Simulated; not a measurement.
What does this script print? It uses the Python package of the program (0.2.0).

`brfh2osi.xyz`
```text
6

O     0.63840    1.12010   -0.23000
Si    0.05780   -0.33020    0.24120
F     0.24370   -1.31870   -1.00850
Br   -2.02000   -0.16480    0.67680
H     0.30250    1.40640   -1.14990
H     0.81960   -0.77670    1.42420
```

Script `scan_brfh2osi.py`:
```python
# -*- coding: utf-8 -*-
"""Potential curve of BrFH2OSi along one bond."""

import dft as az
import numpy as np


def main():
    geometry = az.Crystal.molecule_from_extxyz("brfh2osi.xyz")

    symbols = [site.symbol for site in geometry.cartesian_sites]
    start = np.array([site.position_ang for site in geometry.cartesian_sites])
    axis = (start[5] - start[1]) / np.linalg.norm(start[5] - start[1])
    moving = [5]
    lengths, energies = [1.299, 1.358, 1.417, 1.476, 1.535, 1.594, 1.653, 1.742], []
    for length in lengths:
        xyz = start.copy()
        xyz[moving] += (length - np.linalg.norm(start[5] - start[1])) * axis
        point = az.Crystal.molecule()
        for symbol, xyz in zip(symbols, xyz):
            point = point.atom(symbol, xyz.tolist())
        model = point.calculation()
        model = model.basis(gaussian="def2-SVP").correlation("MP2")
        data = model.run(threads=1, pin="off").report
        energies.append(data["free_energy_ev"])
        print(f"r = {length:6.3f} A  E = {energies[-1]:.5f} eV  <S^2> = {abs(data['mean_field']['state']['spin_squared']):.3f}")

    # quartic fit about the minimum
    fit = np.polynomial.Polynomial.fit(lengths, np.array(energies) - min(energies), 4).convert()
    roots = [r.real for r in fit.deriv().roots() if abs(r.imag) < 1e-9 and fit.deriv(2)(r.real) > 0]
    r_e = min(roots, key=lambda r: abs(r - lengths[int(np.argmin(energies))]))
    print(f"minimum of the fit at {r_e:.4f} A, force constant {fit.deriv(2)(r_e):.2f} eV/A^2")


if __name__ == "__main__":
    main()
```

```console
$ python scan_brfh2osi.py
r =  1.299 A  E = -82643.79548 eV  <S^2> = 0.000
r =  1.358 A  E = -82644.01578 eV  <S^2> = 0.000
r =  1.417 A  E = -82644.12294 eV  <S^2> = 0.000
r =  1.476 A  E = -82644.14140 eV  <S^2> = 0.000
r =  1.535 A  E = -82644.09098 eV  <S^2> = 0.000
r =  1.594 A  E = -82643.98774 eV  <S^2> = 0.000
r =  1.653 A  E = -82643.84452 eV  <S^2> = 0.000
r =  1.742 A  E = -82643.57487 eV  <S^2> = 0.000
minimum of the fit at 1.4602 A, force constant 21.22 eV/A^2
```

Total energies depend on the basis set; only differences at equal settings carry meaning. The rest of the molecule is held rigid at a force-field or estimated start geometry, and the basis set is modest; single-reference methods fail as a bond breaks. The orbitals are restricted, so S² is zero by construction. S² is that of the Hartree-Fock reference. Timing: 9.2 s on 1 thread of Arm Neoverse V2, on a shared host, peak memory 0.23 GiB.

(A comment or docstring line of the script was reworded after the run, the code is as it ran; lines on the test bed's own set-up are left out of the output.)
